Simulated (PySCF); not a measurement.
# C₄H₄N₄V (+2): ligand-field states, part 2 of 3

PySCF 2.14.0. Atoms count from 0.

### Step 5. Ligand-field states: state-averaged CASSCF (angle to the S4 axis at 60°)

The job: settings as JSON, then the geometry in Å.

```
{"job": {"kind": "lf", "basis": {"metal": "x2c-TZVPall", "ligand": "x2c-SVPall"}, "nevpt": true, "reuse": true}, "charge": 2, "metal": "V", "open_shell": "d3"}
V      0.000000     0.000000     0.000000
N      1.279858     1.279858     1.045000
C      1.984087     1.984087     1.620000
H      2.645449     2.645449     2.160000
N     -1.279858    -1.279858     1.045000
C     -1.984087    -1.984087     1.620000
H     -2.645449    -2.645449     2.160000
N     -1.279858     1.279858    -1.045000
C     -1.984087     1.984087    -1.620000
H     -2.645449     2.645449    -2.160000
N      1.279858    -1.279858    -1.045000
C      1.984087    -1.984087    -1.620000
H      2.645449    -2.645449    -2.160000
```

With the program's defaults for keys left out, this is: state-averaged CASSCF of the metal d shell, SC-NEVPT2 on the averaged canonical orbitals, state-interaction spin-orbit coupling.

The program printed:

```text
basis functions 180, electrons 77, active (3e, 5o)
start from the orbitals of the previous structure
stage 1: DIIS on the effective Fock matrix, level shift 0.30
cycle   1  E = -1310.4780594103  dE = -1.310e+03  max|g| = 2.552e+00
cycle   2  E = -1318.1705379101  dE = -7.692e+00  max|g| = 9.668e-01
cycle   3  E = -1318.9459605641  dE = -7.754e-01  max|g| = 3.618e-01
cycle   4  E = -1319.0568351024  dE = -1.109e-01  max|g| = 1.046e-01
cycle   5  E = -1319.0783373409  dE = -2.150e-02  max|g| = 4.756e-02
cycle   6  E = -1319.0824832782  dE = -4.146e-03  max|g| = 3.040e-02
cycle   7  E = -1319.0838591482  dE = -1.376e-03  max|g| = 1.342e-02
cycle   8  E = -1319.0841902975  dE = -3.311e-04  max|g| = 6.859e-03
cycle   9  E = -1319.0842840031  dE = -9.371e-05  max|g| = 4.365e-03
cycle  10  E = -1319.0843121346  dE = -2.813e-05  max|g| = 2.170e-03
cycle  11  E = -1319.0843211148  dE = -8.980e-06  max|g| = 1.682e-03
cycle  12  E = -1319.0843241771  dE = -3.062e-06  max|g| = 9.151e-04
cycle  13  E = -1319.0843253713  dE = -1.194e-06  max|g| = 5.556e-04
cycle  14  E = -1319.0843258490  dE = -4.777e-07  max|g| = 3.806e-04
cycle  15  E = -1319.0843260368  dE = -1.878e-07  max|g| = 1.993e-04
cycle  16  E = -1319.0843260919  dE = -5.518e-08  max|g| = 1.165e-04
cycle  17  E = -1319.0843261084  dE = -1.650e-08  max|g| = 5.181e-05
cycle  18  E = -1319.0843261122  dE = -3.796e-09  max|g| = 2.297e-05
cycle  19  E = -1319.0843261129  dE = -6.212e-10  max|g| = 1.650e-05
cycle  20  E = -1319.0843261130  dE = -1.976e-10  max|g| = 6.472e-06
converged average energy = -1319.0843261130

 mult deg   label        CASSCF/cm-1   NEVPT2/cm-1
   4   2   4E                  0.0           0.0
   4   1   4A2              2455.4        2686.7
   4   1   4B2              3623.1        4000.3
   4   2   4E               6526.0        7178.5
   2   1   2A1             10912.3        8574.1
   2   1   2B1             10807.9        8585.3
   4   1   4B1             10829.9       11879.0
   2   2   2E              14066.5       12515.7
   2   2   2E              14647.0       12751.3
   4   1   4A2             15477.3       13437.7
   2   1   2B2             16299.3       14863.4
   2   1   2A2             16663.4       15290.2
   2   1   2A1             17221.9       15926.4
   2   2   2E              18799.0       16351.6
   4   2   4E              18426.5       16459.9
   2   1   2A2             20012.9       18234.3
   2   1   2B2             20835.3       18993.0
   2   1   2A2             20813.5       19262.3
   2   1   2B1             21559.7       19528.3
   2   2   2E              21930.5       20510.3
   2   2   2E              23176.0       21940.6
   2   1   2B2             25141.4       22607.4
   2   2   2E              24596.2       22839.1
   2   1   2A1             24778.9       23588.7
   2   1   2A2             25380.6       24013.8
   2   1   2B1             27016.8       25359.8
   2   1   2A1             27446.6       25379.5
   2   2   2E              27984.0       26050.8
   2   2   2E              34295.7       29827.9
   2   1   2B2             34587.3       30148.5
   2   1   2B1             34697.0       30431.3
   2   1   2A2             34415.7       30438.7
   2   2   2E              35498.9       31434.8
   2   1   2A1             51384.3       43246.6
   2   2   2E              52694.2       44965.6
   2   1   2B2             53376.3       45257.4
   2   1   2B1             54715.3       46573.3

spin-orbit levels / cm-1
      0.00  x2  4E 1.00
     75.47  x2  4E 1.00
    148.24  x2  4E 1.00
    222.34  x2  4E 1.00
   2802.06  x2  4A2 0.99
   2806.22  x2  4A2 1.00
   4118.13  x2  4B2 1.00
   4126.88  x2  4B2 1.00
   7261.25  x2  4E 1.00
   7284.55  x2  4E 1.00
   7306.97  x2  4E 1.00
   7336.24  x2  4E 1.00
   8695.28  x2  2A1 1.00
   8705.50  x2  2B1 1.00
  11997.92  x2  4B1 0.99
  12000.36  x2  4B1 0.99
  12596.21  x2  2E 0.98
  12650.25  x2  2E 0.93 2E 0.06
  12846.40  x2  2E 0.93 2E 0.06
  12935.74  x2  2E 0.97
  13544.42  x2  4A2 0.99
  13551.88  x2  4A2 1.00
  15001.51  x2  2B2 0.99
  15409.38  x2  2A2 1.00
  16013.94  x2  2A1 0.91 2E 0.08
  16365.19  x2  2E 0.56 4E 0.37 2A1 0.07
  16394.67  x2  2E 0.64 4E 0.35
  16492.17  x2  4E 0.98
  16650.67  x2  4E 1.00
  16665.14  x2  4E 0.63 2E 0.36
```

It took 22 s on 1 thread of Arm Neoverse N1, shared host; peak memory 0.45 GiB.

In short:

| quantity | value |
| --- | --- |
| spin-orbit constant ζ | 158 cm⁻¹ |

Powder susceptibility:

| T (K) | χT (cm³ K/mol) | μ(eff) |
| --- | --- | --- |
| 2 | 0.398 | 1.78 |
| 20 | 0.625 | 2.23 |
| 100 | 1.270 | 3.19 |
| 300 | 1.764 | 3.76 |

### Step 6. Ligand-field states: state-averaged CASSCF (angle to the S4 axis at 65°)

The job: settings as JSON, then the geometry in Å.

```
{"job": {"kind": "lf", "basis": {"metal": "x2c-TZVPall", "ligand": "x2c-SVPall"}, "nevpt": true, "reuse": true}, "charge": 2, "metal": "V", "open_shell": "d3"}
V      0.000000     0.000000     0.000000
N      1.339390     1.339390     0.883272
C      2.076375     2.076375     1.369283
H      2.768500     2.768500     1.825711
N     -1.339390    -1.339390     0.883272
C     -2.076375    -2.076375     1.369283
H     -2.768500    -2.768500     1.825711
N     -1.339390     1.339390    -0.883272
C     -2.076375     2.076375    -1.369283
H     -2.768500     2.768500    -1.825711
N      1.339390    -1.339390    -0.883272
C      2.076375    -2.076375    -1.369283
H      2.768500    -2.768500    -1.825711
```

With the program's defaults for keys left out, this is: state-averaged CASSCF of the metal d shell, SC-NEVPT2 on the averaged canonical orbitals, state-interaction spin-orbit coupling.

The program printed:

```text
basis functions 180, electrons 77, active (3e, 5o)
start from the orbitals of the previous structure
stage 1: DIIS on the effective Fock matrix, level shift 0.30
cycle   1  E = -1315.4555649439  dE = -1.315e+03  max|g| = 1.839e+00
cycle   2  E = -1318.7195237521  dE = -3.264e+00  max|g| = 5.695e-01
cycle   3  E = -1319.0311985813  dE = -3.117e-01  max|g| = 1.936e-01
cycle   4  E = -1319.0735936165  dE = -4.240e-02  max|g| = 6.292e-02
cycle   5  E = -1319.0799758358  dE = -6.382e-03  max|g| = 2.744e-02
cycle   6  E = -1319.0811144718  dE = -1.139e-03  max|g| = 1.177e-02
cycle   7  E = -1319.0814075547  dE = -2.931e-04  max|g| = 6.737e-03
cycle   8  E = -1319.0814844078  dE = -7.685e-05  max|g| = 3.550e-03
cycle   9  E = -1319.0815042554  dE = -1.985e-05  max|g| = 1.815e-03
cycle  10  E = -1319.0815095599  dE = -5.304e-06  max|g| = 8.960e-04
cycle  11  E = -1319.0815109119  dE = -1.352e-06  max|g| = 3.838e-04
cycle  12  E = -1319.0815112961  dE = -3.841e-07  max|g| = 2.010e-04
cycle  13  E = -1319.0815114065  dE = -1.104e-07  max|g| = 1.234e-04
cycle  14  E = -1319.0815114468  dE = -4.029e-08  max|g| = 8.139e-05
cycle  15  E = -1319.0815114634  dE = -1.665e-08  max|g| = 4.856e-05
cycle  16  E = -1319.0815114699  dE = -6.437e-09  max|g| = 2.677e-05
cycle  17  E = -1319.0815114720  dE = -2.107e-09  max|g| = 1.525e-05
cycle  18  E = -1319.0815114727  dE = -7.026e-10  max|g| = 6.822e-06
converged average energy = -1319.0815114727

 mult deg   label        CASSCF/cm-1   NEVPT2/cm-1
   4   2   4E                  0.0           0.0
   4   1   4B2              2374.1        2718.0
   4   1   4A2              4506.2        4908.8
   4   2   4E               8436.3        9341.3
   2   1   2B1             11725.3        9619.2
   2   1   2A1             11908.2        9639.0
   2   2   2E              13995.8       12455.6
   2   2   2E              14633.2       12742.5
   4   1   4B1             11613.1       12871.7
   4   1   4A2             15077.4       13189.8
   2   1   2A1             16435.5       14986.0
   2   1   2B2             16654.6       15357.1
   2   2   2E              18960.5       16458.7
   2   1   2A2             17833.9       16513.4
   2   1   2B1             20593.8       18437.5
   4   2   4E              20437.0       18684.6
   2   1   2A2             20357.6       19062.9
   2   1   2A2             21697.1       20167.5
   2   1   2B2             22362.1       20709.5
   2   2   2E              22134.1       20915.3
   2   1   2B2             24355.3       21766.6
   2   2   2E              24007.0       22375.8
   2   2   2E              25556.1       24390.7
   2   1   2A2             26504.9       25185.2
   2   1   2A1             26407.3       25381.1
   2   1   2B1             27604.0       26058.9
   2   1   2A1             30249.8       28478.1
   2   2   2E              30636.1       28814.6
   2   1   2B1             35178.0       30998.7
   2   2   2E              35446.9       31206.0
   2   1   2A2             35327.6       31542.7
   2   1   2B2             36155.3       32111.6
   2   2   2E              37196.3       33267.5
   2   1   2A1             51362.8       43603.5
   2   2   2E              54200.9       47058.1
   2   1   2B2             55228.2       47124.0
   2   1   2B1             58565.4       50877.8

spin-orbit levels / cm-1
      0.00  x2  4E 1.00
     76.09  x2  4E 1.00
    149.88  x2  4E 1.00
    225.85  x2  4E 1.00
   2840.17  x2  4B2 1.00
   2850.28  x2  4B2 1.00
   5021.43  x2  4A2 1.00
   5027.33  x2  4A2 1.00
   9420.80  x2  4E 0.99
   9441.90  x2  4E 0.99
   9465.39  x2  4E 0.99
   9493.30  x2  4E 0.97
   9741.95  x2  2B1 0.99
   9765.95  x2  2A1 0.96 4E 0.03
  12543.61  x2  2E 0.98
  12589.97  x2  2E 0.96 2E 0.04
  12829.88  x2  2E 0.90 4B1 0.04 2E 0.04
  12880.31  x2  2E 0.72 4B1 0.25
  13003.52  x2  4B1 0.95 2E 0.04
  13039.22  x2  4B1 0.74 2E 0.25
  13303.39  x2  4A2 0.98
  13309.75  x2  4A2 0.99
  15100.39  x2  2A1 0.99
  15500.06  x2  2B2 0.99
  16556.76  x2  2E 0.97
  16591.77  x2  2E 0.98
  16637.73  x2  2A2 0.98
  18568.94  x2  2B1 0.98
  18704.96  x2  4E 0.96 2A2 0.03
  18786.83  x2  4E 0.99
```

Run time: 21 s. Hardware: 1 thread of Arm Neoverse N1, shared host; peak memory 0.45 GiB.

Key values:

| quantity | value |
| --- | --- |
| spin-orbit constant ζ | 158 cm⁻¹ |

Powder susceptibility:

| T (K) | χT (cm³ K/mol) | μ(eff) |
| --- | --- | --- |
| 2 | 0.411 | 1.81 |
| 20 | 0.630 | 2.25 |
| 100 | 1.264 | 3.18 |
| 300 | 1.761 | 3.75 |

### Step 7. Ligand-field states: state-averaged CASSCF (angle to the S4 axis at 72°)

The job: settings as JSON, then the geometry in Å.

```
{"job": {"kind": "lf", "basis": {"metal": "x2c-TZVPall", "ligand": "x2c-SVPall"}, "nevpt": true, "reuse": true}, "charge": 2, "metal": "V", "open_shell": "d3"}
V      0.000000     0.000000     0.000000
N      1.405522     1.405522     0.645846
C      2.178895     2.178895     1.001215
H      2.905194     2.905194     1.334953
N     -1.405522    -1.405522     0.645846
C     -2.178895    -2.178895     1.001215
H     -2.905194    -2.905194     1.334953
N     -1.405522     1.405522    -0.645846
C     -2.178895     2.178895    -1.001215
H     -2.905194     2.905194    -1.334953
N      1.405522    -1.405522    -0.645846
C      2.178895    -2.178895    -1.001215
H      2.905194    -2.905194    -1.334953
```

Level: state-averaged CASSCF of the metal d shell, SC-NEVPT2 on the averaged canonical orbitals, state-interaction spin-orbit coupling.

The program printed:

```text
basis functions 180, electrons 77, active (3e, 5o)
start from the orbitals of the previous structure
stage 1: DIIS on the effective Fock matrix, level shift 0.30
cycle   1  E = -1313.1797599769  dE = -1.313e+03  max|g| = 2.142e+00
cycle   2  E = -1318.4786382197  dE = -5.299e+00  max|g| = 8.270e-01
cycle   3  E = -1318.9909863491  dE = -5.123e-01  max|g| = 2.770e-01
cycle   4  E = -1319.0607452189  dE = -6.976e-02  max|g| = 8.984e-02
cycle   5  E = -1319.0725026702  dE = -1.176e-02  max|g| = 3.272e-02
cycle   6  E = -1319.0746288666  dE = -2.126e-03  max|g| = 1.724e-02
cycle   7  E = -1319.0752780613  dE = -6.492e-04  max|g| = 9.967e-03
cycle   8  E = -1319.0754497839  dE = -1.717e-04  max|g| = 5.273e-03
cycle   9  E = -1319.0754948289  dE = -4.505e-05  max|g| = 2.699e-03
cycle  10  E = -1319.0755071865  dE = -1.236e-05  max|g| = 1.296e-03
cycle  11  E = -1319.0755105240  dE = -3.338e-06  max|g| = 6.045e-04
cycle  12  E = -1319.0755115902  dE = -1.066e-06  max|g| = 3.747e-04
cycle  13  E = -1319.0755119276  dE = -3.374e-07  max|g| = 2.342e-04
cycle  14  E = -1319.0755120499  dE = -1.223e-07  max|g| = 1.416e-04
cycle  15  E = -1319.0755121042  dE = -5.429e-08  max|g| = 7.975e-05
cycle  16  E = -1319.0755121226  dE = -1.838e-08  max|g| = 5.069e-05
cycle  17  E = -1319.0755121284  dE = -5.847e-09  max|g| = 3.088e-05
cycle  18  E = -1319.0755121304  dE = -1.958e-09  max|g| = 1.867e-05
cycle  19  E = -1319.0755121308  dE = -4.393e-10  max|g| = 9.430e-06
converged average energy = -1319.0755121308

 mult deg   label        CASSCF/cm-1   NEVPT2/cm-1
   4   2   4E                  0.0           0.0
   4   1   4B2               537.1         899.1
   4   1   4A2              5669.6        5859.8
   2   1   2B1             12985.0       11019.8
   2   1   2A1             13225.7       11165.4
   2   2   2E              13881.2       12349.0
   4   2   4E              11233.5       12662.0
   2   2   2E              14463.4       12681.3
   2   1   2A1             15049.8       13439.5
   2   1   2B2             15538.8       14236.9
   4   1   4B1             12794.7       14545.0
   2   1   2A2             16464.6       15178.1
   4   1   4A2             16519.1       15439.7
   2   2   2E              18624.1       16396.6
   2   1   2B1             19106.9       16821.6
   2   1   2A2             19936.4       18453.2
   2   2   2E              20461.0       18683.7
   2   1   2B2             22815.8       20257.2
   4   2   4E              23402.7       22146.1
   2   2   2E              25958.4       24682.5
   2   1   2A2             25480.4       24700.4
   2   1   2B2             25997.6       24916.7
   2   1   2A1             27315.0       26331.8
   2   1   2B1             28231.6       26756.0
   2   2   2E              28273.9       27729.6
   2   1   2A2             29070.9       28327.7
   2   1   2B1             35523.7       31638.0
   2   2   2E              34059.2       32240.9
   2   1   2A1             35185.5       33557.7
   2   2   2E              37335.3       33604.6
   2   1   2A2             37570.9       34271.9
   2   1   2B2             38678.9       35289.1
   2   2   2E              39866.2       36377.4
   2   1   2A1             52810.4       46401.0
   2   1   2B2             58376.8       50547.5
   2   2   2E              57644.1       51822.6
   2   1   2B1             65467.2       58789.9

spin-orbit levels / cm-1
      0.00  x2  4E 0.98
     79.15  x2  4E 0.99
    151.37  x2  4E 0.98
    238.90  x2  4E 1.00
   1045.29  x2  4B2 0.98
   1065.17  x2  4B2 0.97 4E 0.03
   5988.82  x2  4A2 1.00
   5989.57  x2  4A2 1.00
  11145.90  x2  2B1 0.99
  11281.04  x2  2A1 0.99
  12438.60  x2  2E 0.92 4E 0.04 2E 0.03
  12488.61  x2  2E 0.98
  12626.10  x2  4E 0.50 2E 0.49
  12694.78  x2  4E 0.57 2E 0.35 2E 0.07
  12747.76  x2  4E 0.98
  12831.51  x2  4E 0.99
  12929.90  x2  2E 0.49 4E 0.49
  12987.21  x2  2E 0.60 4E 0.38
  13573.64  x2  2A1 0.99
  14318.77  x2  2B2 0.83 4B1 0.16
  14689.08  x2  4B1 0.99
  14769.81  x2  4B1 0.83 2B2 0.15
  15317.85  x2  2A2 1.00
  15545.26  x2  4A2 0.97 2E 0.03
  15569.73  x2  4A2 0.99
  16461.39  x2  2E 0.85 2B1 0.12
  16566.89  x2  2E 0.99
  17028.39  x2  2B1 0.88 2E 0.12
  18586.20  x2  2A2 0.99
  18818.71  x2  2E 0.99
```

Run time: 22 s. Hardware: 1 thread of Arm Neoverse N1, shared host; peak memory 0.45 GiB.

From this job:

| quantity | value |
| --- | --- |
| spin-orbit constant ζ | 160 cm⁻¹ |

Powder susceptibility:

| T (K) | χT (cm³ K/mol) | μ(eff) |
| --- | --- | --- |
| 2 | 0.476 | 1.95 |
| 20 | 0.628 | 2.24 |
| 100 | 1.174 | 3.06 |
| 300 | 1.723 | 3.71 |

(Continued in part 3 of 3.)
